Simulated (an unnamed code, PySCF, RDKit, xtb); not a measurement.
# C5H7AlO: ranking a sample of isomers, part 2 of 4

Which of a sample of isomers of C5H7AlO is the most stable in the gas at 298.15 K, and what are its properties? The sample is small against all isomers, and the most stable one of this formula need not be in it.

xtb, the unnamed code and PySCF; isolated molecules. The steps go on from the part before.

## Step 6: Relaxing the best candidates

5 candidates are relaxed at PBE-D3(BJ)/def2-SVP (chosen among the lowest in one piece, one conformer a pattern). The first, c861a:

Contents of input.yaml:

```yaml
crystal:
  periodic: [false, false, false]
  atoms:
    - {symbol: C, position_ang: [0.554405, -3.031386, -2.200059]}
    - {symbol: C, position_ang: [0.503725, -2.137836, -1.386102]}
    - {symbol: C, position_ang: [-1.148816, 0.098496, 0.752005]}
    - {symbol: C, position_ang: [3.952233, -0.405610, 1.593783]}
    - {symbol: C, position_ang: [3.193857, 0.272256, 0.750581]}
    - {symbol: Al, position_ang: [0.476436, -0.701274, -0.071290]}
    - {symbol: O, position_ang: [1.961899, -0.106200, 0.372885]}
    - {symbol: H, position_ang: [0.591386, -3.810341, -2.911090]}
    - {symbol: H, position_ang: [-1.153253, -0.016493, 1.840184]}
    - {symbol: H, position_ang: [-2.059042, -0.366120, 0.369511]}
    - {symbol: H, position_ang: [-1.220562, 1.172791, 0.556446]}
    - {symbol: H, position_ang: [4.929595, -0.053591, 1.864065]}
    - {symbol: H, position_ang: [3.613420, -1.330023, 2.028982]}
    - {symbol: H, position_ang: [3.527151, 1.203979, 0.303011]}
basis:
  gaussian: {orbitals: def2-SVP}
hamiltonian: {xc: {name: PBE}, dispersion: d3bj}
scf: {lower_state_search: "off"}
relax: {f_tol: 0.006}
```

The run is started by

```bash
$ dft run input.yaml --threads 2 --pin off --max-ram 5220MiB --events-out events.jsonl --progress --plain --runs-dir runs
```

What it wrote:

```text
Warning: RAYON_NUM_THREADS=2 ignored (pool sized by the plan → 2); use --threads N
The last accepted step is kept in runs//last_step.txt (removed where the run ends without a failure and the disk answers)
Functional definition: PBE
  name "PBE"
  parameter kappa = 0.804
  parameter beta = 0.06672455060314922
  exchange = pbe_x(kappa = kappa, mu = beta*pi^2/3)
  correlation = pbe_c(beta = beta)
these checks for a lower state are left out or cut short: stability, starts, cluster_reference, orbital_swaps, neighbouring_geometries, increment
1532 factors; their error is unknown
mean field evaluation 1: about -13901.0712 eV, gradient 9.0e1 eV
mean field evaluation 2: about -13870.4341 eV, gradient 1.4e2 eV
mean field evaluation 4: about -13921.1627 eV, gradient 1.4e1 eV
mean field evaluation 8: about -13921.6289 eV, gradient 2.6e-1 eV
mean field evaluation 16: about -13921.5627 eV, gradient 4.7e-4 eV
mean field -13921.56271779 eV, -511.6079935047 hartree, gradient 3.2e-6 eV, S^2 0.000000; 0 other end points of the search recorded, 0 dependent functions left out
the calculation of the forces begins
reference -13921.56276266 eV, -511.6079951536 hartree; 29, 29 occupied and 108, 108 virtual orbitals, 1532 factors
relax step   1: F+E_penalty+E_count = -13921.82987543 eV  Δ(F+E_penalty+E_count) = +0.000e0 eV  max|allowed force component| = 2.096e0 eV/Å  Δτ_max = 0.0000 Å  (21 SCF iters, accepted)
these checks for a lower state are left out or cut short: stability, starts, cluster_reference, orbital_swaps, neighbouring_geometries, increment
1532 factors; their error is unknown
mean field evaluation 32: about -13921.7049 eV, gradient 1.6e-6 eV
mean field -13921.70488242 eV, -511.6132179586 hartree, gradient 1.6e-6 eV, S^2 0.000000; 0 other end points of the search recorded, 0 dependent functions left out
the calculation of the forces begins
reference -13921.70492753 eV, -511.6132196162 hartree; 29, 29 occupied and 108, 108 virtual orbitals, 1532 factors
relax step   2: F+E_penalty+E_count = -13921.97152486 eV  Δ(F+E_penalty+E_count) = -1.416e-1 eV  max|allowed force component| = 8.172e-1 eV/Å  Δτ_max = 0.0533 Å  (23 SCF iters, accepted)
these checks for a lower state are left out or cut short: stability, starts, cluster_reference, orbital_swaps, neighbouring_geometries, increment
1532 factors; their error is unknown
mean field -13921.72333360 eV, -511.6138960266 hartree, gradient 1.3e-6 eV, S^2 0.000000; 0 other end points of the search recorded, 0 dependent functions left out
the calculation of the forces begins
reference -13921.72337873 eV, -511.6138976854 hartree; 29, 29 occupied and 108, 108 virtual orbitals, 1532 factors
relax step   3: F+E_penalty+E_count = -13921.98963191 eV  Δ(F+E_penalty+E_count) = -1.811e-2 eV  max|allowed force component| = 1.919e-1 eV/Å  Δτ_max = 0.0335 Å  (23 SCF iters, accepted)
[... from here on, the SCF cycles and remarks between the steps are left out ...]
relax step   4: F+E_penalty+E_count = -13921.99110786 eV  Δ(F+E_penalty+E_count) = -1.476e-3 eV  max|allowed force component| = 1.606e-1 eV/Å  Δτ_max = 0.0207 Å  (22 SCF iters, accepted)
relax step   5: F+E_penalty+E_count = -13921.98838329 eV  Δ(F+E_penalty+E_count) = +2.725e-3 eV  max|allowed force component| = 3.117e-1 eV/Å  Δτ_max = 0.0375 Å  (21 SCF iters, rejected (line search))
relax step   6: F+E_penalty+E_count = -13921.99434461 eV  Δ(F+E_penalty+E_count) = -3.237e-3 eV  max|allowed force component| = 9.353e-2 eV/Å  Δτ_max = 0.0183 Å  (23 SCF iters, accepted)
relax step   7: F+E_penalty+E_count = -13921.99929370 eV  Δ(F+E_penalty+E_count) = -4.949e-3 eV  max|allowed force component| = 9.526e-2 eV/Å  Δτ_max = 0.0811 Å  (21 SCF iters, accepted)
relax step   8: F+E_penalty+E_count = -13922.00548291 eV  Δ(F+E_penalty+E_count) = -6.189e-3 eV  max|allowed force component| = 2.219e-1 eV/Å  Δτ_max = 0.1476 Å  (21 SCF iters, accepted)
relax step   9: F+E_penalty+E_count = -13922.00940429 eV  Δ(F+E_penalty+E_count) = -3.921e-3 eV  max|allowed force component| = 1.648e-1 eV/Å  Δτ_max = 0.0722 Å  (21 SCF iters, accepted)
relax step  10: F+E_penalty+E_count = -13922.01627146 eV  Δ(F+E_penalty+E_count) = -6.867e-3 eV  max|allowed force component| = 3.129e-1 eV/Å  Δτ_max = 0.1866 Å  (20 SCF iters, accepted)
relax step  11: F+E_penalty+E_count = -13922.02184042 eV  Δ(F+E_penalty+E_count) = -5.569e-3 eV  max|allowed force component| = 3.332e-1 eV/Å  Δτ_max = 0.1040 Å  (21 SCF iters, accepted)
relax step  12: F+E_penalty+E_count = -13922.03004664 eV  Δ(F+E_penalty+E_count) = -8.206e-3 eV  max|allowed force component| = 5.600e-1 eV/Å  Δτ_max = 0.1817 Å  (20 SCF iters, accepted)
relax step  13: F+E_penalty+E_count = -13922.03785868 eV  Δ(F+E_penalty+E_count) = -7.812e-3 eV  max|allowed force component| = 3.892e-1 eV/Å  Δτ_max = 0.0958 Å  (21 SCF iters, accepted)
relax step  14: F+E_penalty+E_count = -13922.04548373 eV  Δ(F+E_penalty+E_count) = -7.625e-3 eV  max|allowed force component| = 2.178e-1 eV/Å  Δτ_max = 0.1464 Å  (19 SCF iters, accepted)
relax step  15: F+E_penalty+E_count = -13922.04919935 eV  Δ(F+E_penalty+E_count) = -3.716e-3 eV  max|allowed force component| = 2.495e-1 eV/Å  Δτ_max = 0.1209 Å  (19 SCF iters, accepted)
relax step  16: F+E_penalty+E_count = -13922.05265739 eV  Δ(F+E_penalty+E_count) = -3.458e-3 eV  max|allowed force component| = 1.348e-1 eV/Å  Δτ_max = 0.0897 Å  (21 SCF iters, accepted)
relax step  17: F+E_penalty+E_count = -13922.05504158 eV  Δ(F+E_penalty+E_count) = -2.384e-3 eV  max|allowed force component| = 9.283e-2 eV/Å  Δτ_max = 0.1230 Å  (19 SCF iters, accepted)
relax step  18: F+E_penalty+E_count = -13922.05644959 eV  Δ(F+E_penalty+E_count) = -1.408e-3 eV  max|allowed force component| = 8.837e-2 eV/Å  Δτ_max = 0.1071 Å  (20 SCF iters, accepted)
relax step  19: F+E_penalty+E_count = -13922.05732381 eV  Δ(F+E_penalty+E_count) = -8.742e-4 eV  max|allowed force component| = 6.211e-2 eV/Å  Δτ_max = 0.0882 Å  (20 SCF iters, accepted)
relax step  20: F+E_penalty+E_count = -13922.05827539 eV  Δ(F+E_penalty+E_count) = -9.516e-4 eV  max|allowed force component| = 7.928e-2 eV/Å  Δτ_max = 0.0689 Å  (21 SCF iters, accepted)
relax step  21: F+E_penalty+E_count = -13922.05909768 eV  Δ(F+E_penalty+E_count) = -8.223e-4 eV  max|allowed force component| = 5.458e-2 eV/Å  Δτ_max = 0.0939 Å  (21 SCF iters, accepted)
relax step  22: F+E_penalty+E_count = -13922.05965222 eV  Δ(F+E_penalty+E_count) = -5.545e-4 eV  max|allowed force component| = 8.149e-2 eV/Å  Δτ_max = 0.0589 Å  (21 SCF iters, accepted)
relax step  23: F+E_penalty+E_count = -13922.06016952 eV  Δ(F+E_penalty+E_count) = -5.173e-4 eV  max|allowed force component| = 6.158e-2 eV/Å  Δτ_max = 0.0363 Å  (22 SCF iters, accepted)
relax step  24: F+E_penalty+E_count = -13922.06072560 eV  Δ(F+E_penalty+E_count) = -5.561e-4 eV  max|allowed force component| = 8.974e-2 eV/Å  Δτ_max = 0.0574 Å  (21 SCF iters, accepted)
relax step  25: F+E_penalty+E_count = -13922.06108020 eV  Δ(F+E_penalty+E_count) = -3.546e-4 eV  max|allowed force component| = 5.372e-2 eV/Å  Δτ_max = 0.0547 Å  (21 SCF iters, accepted)
relax step  26: F+E_penalty+E_count = -13922.06122262 eV  Δ(F+E_penalty+E_count) = -1.424e-4 eV  max|allowed force component| = 5.838e-2 eV/Å  Δτ_max = 0.0262 Å  (21 SCF iters, accepted)
relax step  27: F+E_penalty+E_count = -13922.06146322 eV  Δ(F+E_penalty+E_count) = -2.406e-4 eV  max|allowed force component| = 5.776e-2 eV/Å  Δτ_max = 0.0281 Å  (22 SCF iters, accepted)
relax step  28: F+E_penalty+E_count = -13922.06179827 eV  Δ(F+E_penalty+E_count) = -3.350e-4 eV  max|allowed force component| = 4.921e-2 eV/Å  Δτ_max = 0.0299 Å  (22 SCF iters, accepted)
relax step  29: F+E_penalty+E_count = -13922.06208825 eV  Δ(F+E_penalty+E_count) = -2.900e-4 eV  max|allowed force component| = 4.827e-2 eV/Å  Δτ_max = 0.0317 Å  (22 SCF iters, accepted)
relax step  30: F+E_penalty+E_count = -13922.06232966 eV  Δ(F+E_penalty+E_count) = -2.414e-4 eV  max|allowed force component| = 6.146e-2 eV/Å  Δτ_max = 0.0425 Å  (21 SCF iters, accepted)
relax step  31: F+E_penalty+E_count = -13922.06257533 eV  Δ(F+E_penalty+E_count) = -2.457e-4 eV  max|allowed force component| = 5.438e-2 eV/Å  Δτ_max = 0.0272 Å  (22 SCF iters, accepted)
relax step  32: F+E_penalty+E_count = -13922.06301595 eV  Δ(F+E_penalty+E_count) = -4.406e-4 eV  max|allowed force component| = 3.915e-2 eV/Å  Δτ_max = 0.0515 Å  (21 SCF iters, accepted)
relax step  33: F+E_penalty+E_count = -13922.06327584 eV  Δ(F+E_penalty+E_count) = -2.599e-4 eV  max|allowed force component| = 4.734e-2 eV/Å  Δτ_max = 0.0578 Å  (21 SCF iters, accepted)
relax step  34: F+E_penalty+E_count = -13922.06350269 eV  Δ(F+E_penalty+E_count) = -2.269e-4 eV  max|allowed force component| = 6.901e-2 eV/Å  Δτ_max = 0.0607 Å  (21 SCF iters, accepted)
relax step  35: F+E_penalty+E_count = -13922.06376823 eV  Δ(F+E_penalty+E_count) = -2.655e-4 eV  max|allowed force component| = 6.929e-2 eV/Å  Δτ_max = 0.0341 Å  (22 SCF iters, accepted)
relax step  36: F+E_penalty+E_count = -13922.06283324 eV  Δ(F+E_penalty+E_count) = +9.350e-4 eV  max|allowed force component| = 1.357e-1 eV/Å  Δτ_max = 0.0591 Å  (22 SCF iters, rejected (line search))
relax step  37: F+E_penalty+E_count = -13922.06344631 eV  Δ(F+E_penalty+E_count) = +3.219e-4 eV  max|allowed force component| = 1.063e-1 eV/Å  Δτ_max = 0.0213 Å  (22 SCF iters, rejected (line search))
relax step  38: F+E_penalty+E_count = -13922.06417390 eV  Δ(F+E_penalty+E_count) = -4.057e-4 eV  max|allowed force component| = 8.047e-3 eV/Å  Δτ_max = 0.0106 Å  (23 SCF iters, accepted)
relax step  39: F+E_penalty+E_count = -13922.06431529 eV  Δ(F+E_penalty+E_count) = -1.414e-4 eV  max|allowed force component| = 3.399e-2 eV/Å  Δτ_max = 0.0338 Å  (22 SCF iters, accepted)
relax step  40: F+E_penalty+E_count = -13922.06440035 eV  Δ(F+E_penalty+E_count) = -8.506e-5 eV  max|allowed force component| = 4.179e-2 eV/Å  Δτ_max = 0.0279 Å  (22 SCF iters, accepted)
relax step  41: F+E_penalty+E_count = -13922.06440097 eV  Δ(F+E_penalty+E_count) = -6.147e-7 eV  max|allowed force component| = 4.604e-2 eV/Å  Δτ_max = 0.0277 Å  (22 SCF iters, accepted)
relax step  42: F+E_penalty+E_count = -13922.06456807 eV  Δ(F+E_penalty+E_count) = -1.671e-4 eV  max|allowed force component| = 3.783e-2 eV/Å  Δτ_max = 0.0146 Å  (22 SCF iters, accepted)
relax step  43: F+E_penalty+E_count = -13922.06465791 eV  Δ(F+E_penalty+E_count) = -8.984e-5 eV  max|allowed force component| = 2.061e-2 eV/Å  Δτ_max = 0.0064 Å  (15 SCF iters, accepted)
relax step  44: F+E_penalty+E_count = -13922.06476835 eV  Δ(F+E_penalty+E_count) = -1.104e-4 eV  max|allowed force component| = 1.072e-2 eV/Å  Δτ_max = 0.0237 Å  (22 SCF iters, accepted)
relax step  45: F+E_penalty+E_count = -13922.06480701 eV  Δ(F+E_penalty+E_count) = -3.866e-5 eV  max|allowed force component| = 5.362e-2 eV/Å  Δτ_max = 0.0654 Å  (21 SCF iters, accepted)
relax step  46: F+E_penalty+E_count = -13922.06491902 eV  Δ(F+E_penalty+E_count) = -1.120e-4 eV  max|allowed force component| = 1.302e-2 eV/Å  Δτ_max = 0.0135 Å  (23 SCF iters, accepted)
relax step  47: F+E_penalty+E_count = -13922.06496658 eV  Δ(F+E_penalty+E_count) = -4.756e-5 eV  max|allowed force component| = 1.198e-2 eV/Å  Δτ_max = 0.0210 Å  (23 SCF iters, accepted)
relax step  48: F+E_penalty+E_count = -13922.06488687 eV  Δ(F+E_penalty+E_count) = +7.972e-5 eV  max|allowed force component| = 5.012e-2 eV/Å  Δτ_max = 0.0611 Å  (21 SCF iters, rejected (line search))
relax step  49: F+E_penalty+E_count = -13922.06492415 eV  Δ(F+E_penalty+E_count) = +4.243e-5 eV  max|allowed force component| = 4.043e-2 eV/Å  Δτ_max = 0.0298 Å  (22 SCF iters, rejected (line search))
relax step  50: F+E_penalty+E_count = -13922.06497377 eV  Δ(F+E_penalty+E_count) = -7.186e-6 eV  max|allowed force component| = 1.604e-2 eV/Å  Δτ_max = 0.0146 Å  (23 SCF iters, accepted)
relax step  51: F+E_penalty+E_count = -13922.06495299 eV  Δ(F+E_penalty+E_count) = +2.078e-5 eV  max|allowed force component| = 4.713e-2 eV/Å  Δτ_max = 0.0592 Å  (21 SCF iters, rejected (line search))
relax step  52: F+E_penalty+E_count = -13922.06504072 eV  Δ(F+E_penalty+E_count) = -6.695e-5 eV  max|allowed force component| = 1.140e-2 eV/Å  Δτ_max = 0.0287 Å  (22 SCF iters, accepted)
relax step  53: F+E_penalty+E_count = -13922.06500676 eV  Δ(F+E_penalty+E_count) = +3.396e-5 eV  max|allowed force component| = 3.036e-2 eV/Å  Δτ_max = 0.0434 Å  (22 SCF iters, rejected (line search))
relax step  54: F+E_penalty+E_count = -13922.06507192 eV  Δ(F+E_penalty+E_count) = -3.119e-5 eV  max|allowed force component| = 6.974e-3 eV/Å  Δτ_max = 0.0208 Å  (22 SCF iters, accepted)
relax step  55: F+E_penalty+E_count = -13922.06501199 eV  Δ(F+E_penalty+E_count) = +5.993e-5 eV  max|allowed force component| = 3.005e-2 eV/Å  Δτ_max = 0.0243 Å  (22 SCF iters, rejected (line search))
relax step  56: F+E_penalty+E_count = -13922.06508580 eV  Δ(F+E_penalty+E_count) = -1.389e-5 eV  max|allowed force component| = 4.931e-3 eV/Å  Δτ_max = 0.0118 Å  (23 SCF iters, accepted)
relax step  57: F+E_penalty+E_count = -13922.06506649 eV  Δ(F+E_penalty+E_count) = +1.931e-5 eV  max|allowed force component| = 2.350e-2 eV/Å  Δτ_max = 0.0124 Å  (23 SCF iters, rejected (line search))
relax step  58: F+E_penalty+E_count = -13922.06509561 eV  Δ(F+E_penalty+E_count) = -9.805e-6 eV  max|allowed force component| = 4.000e-3 eV/Å  Δτ_max = 0.0062 Å  (14 SCF iters, accepted)
relax step  59: F+E_penalty+E_count = -13922.06510160 eV  Δ(F+E_penalty+E_count) = -5.989e-6 eV  max|allowed force component| = 5.726e-3 eV/Å  Δτ_max = 0.0098 Å  (23 SCF iters, accepted)
relax step  60: F+E_penalty+E_count = -13922.06510577 eV  Δ(F+E_penalty+E_count) = -4.175e-6 eV  max|allowed force component| = 8.114e-3 eV/Å  Δτ_max = 0.0097 Å  (23 SCF iters, accepted)
relax step  61: F+E_penalty+E_count = -13922.06510883 eV  Δ(F+E_penalty+E_count) = -3.057e-6 eV  max|allowed force component| = 9.295e-3 eV/Å  Δτ_max = 0.0056 Å  (14 SCF iters, accepted)
relax step  62: F+E_penalty+E_count = -13922.06511214 eV  Δ(F+E_penalty+E_count) = -3.312e-6 eV  max|allowed force component| = 9.295e-3 eV/Å  Δτ_max = 0.0056 Å  (14 SCF iters, accepted)
relax step  63: F+E_penalty+E_count = -13922.06510138 eV  Δ(F+E_penalty+E_count) = +1.076e-5 eV  max|allowed force component| = 1.753e-2 eV/Å  Δτ_max = 0.0250 Å  (22 SCF iters, rejected (line search))
these checks for a lower state are left out or cut short: stability, starts, cluster_reference, orbital_swaps, neighbouring_geometries, increment
1532 factors; their error is unknown
mean field -13921.77939971 eV, -511.6159564183 hartree, gradient 2.4e-6 eV, S^2 0.000000; 0 other end points of the search recorded, 0 dependent functions left out
the calculation of the forces begins
reference -13921.77944365 eV, -511.6159580330 hartree; 29, 29 occupied and 108, 108 virtual orbitals, 1532 factors
relax step  64: F+E_penalty+E_count = -13922.06511890 eV  Δ(F+E_penalty+E_count) = -6.763e-6 eV  max|allowed force component| = 5.676e-3 eV/Å  Δτ_max = 0.0123 Å  (23 SCF iters, accepted)
Total energy: -13922.06516284 eV, -511.6264580198 hartree
Atom 0 at     0.980280    -3.156317    -1.326316 Å, force     0.000013     0.000152    -0.000103 eV/Å
Atom 1 at     0.778376    -2.107153    -0.710253 Å, force     0.000005     0.000285    -0.000954 eV/Å
Atom 2 at    -1.345174     0.217023     0.595637 Å, force    -0.005676     0.001136    -0.001358 eV/Å
Atom 3 at     3.913490    -0.666411     0.705704 Å, force    -0.001396     0.001830     0.002418 eV/Å
Atom 4 at     3.121167     0.400040     0.931171 Å, force     0.001036    -0.001202    -0.004540 eV/Å
Atom 5 at     0.434431    -0.482293     0.246921 Å, force     0.000389    -0.001428     0.002884 eV/Å
Atom 6 at     1.772396     0.442830     0.842370 Å, force     0.000114     0.000182     0.001127 eV/Å
Atom 7 at     1.162040    -4.076798    -1.867656 Å, force     0.000000    -0.000145     0.000264 eV/Å
Atom 8 at    -1.940448    -0.500720     1.199246 Å, force     0.003150     0.003029    -0.002588 eV/Å
Atom 9 at    -1.904222     0.371133    -0.351542 Å, force     0.002350    -0.000708     0.004297 eV/Å
Atom 10 at    -1.312219     1.181602     1.140195 Å, force    -0.000072    -0.002745    -0.001497 eV/Å
Atom 11 at     5.001482    -0.563631     0.821124 Å, force    -0.000143    -0.000439     0.000514 eV/Å
Atom 12 at     3.506710    -1.643631     0.401965 Å, force     0.000241     0.001061    -0.001080 eV/Å
Atom 13 at     3.554125     1.372975     1.234347 Å, force    -0.000010    -0.001007     0.000614 eV/Å
Dipole moment:    -0.203286    -0.110245    -0.090471 e Å
Checks for a lower state left out: stability, starts, cluster_reference, orbital_swaps, neighbouring_geometries, increment
```

Run time: 1.7 min. Hardware: 2 threads of Intel Xeon 6975P-C (Granite Rapids), shared host; peak memory 0.18 GiB.

Energy change by step (eV): 0.0000, -0.1417, -0.1598, -0.1612, -0.1585, -0.1645, -0.1694, -0.1756, -0.1795, -0.1864, -0.1920, -0.2002, -0.2080, -0.2156, -0.2193, -0.2228, -0.2252, -0.2266, -0.2274, -0.2284, -0.2292, -0.2298, -0.2303, -0.2309, -0.2312, -0.2313, -0.2316, -0.2319, -0.2322, -0.2325.

After the run. Bond lengths: C1–C2 1.233 Å, C4–C5 1.348 Å, C2–Al6 1.917 Å, C3–Al6 1.944 Å, C5–O7 1.352 Å, Al6–O7 1.732 Å, C1–H8 1.083 Å, C3–H9 1.111 Å, C3–H10 1.111 Å, C3–H11 1.108 Å, C4–H12 1.099 Å, C4–H13 1.101 Å, C5–H14 1.107 Å. Some angles: C1–C2–Al6 179.1°, C4–C5–O7 126.9°, C2–Al6–C3 124.0°, C2–Al6–O7 119.1°, C3–Al6–O7 117.0°, C5–O7–Al6 140.9°, C2–C1–H8 179.8°, C4–C5–H14 120.8°, O7–C5–H14 112.3°, C5–C4–H12 119.4°.

(Continued in part 3 of 4.)
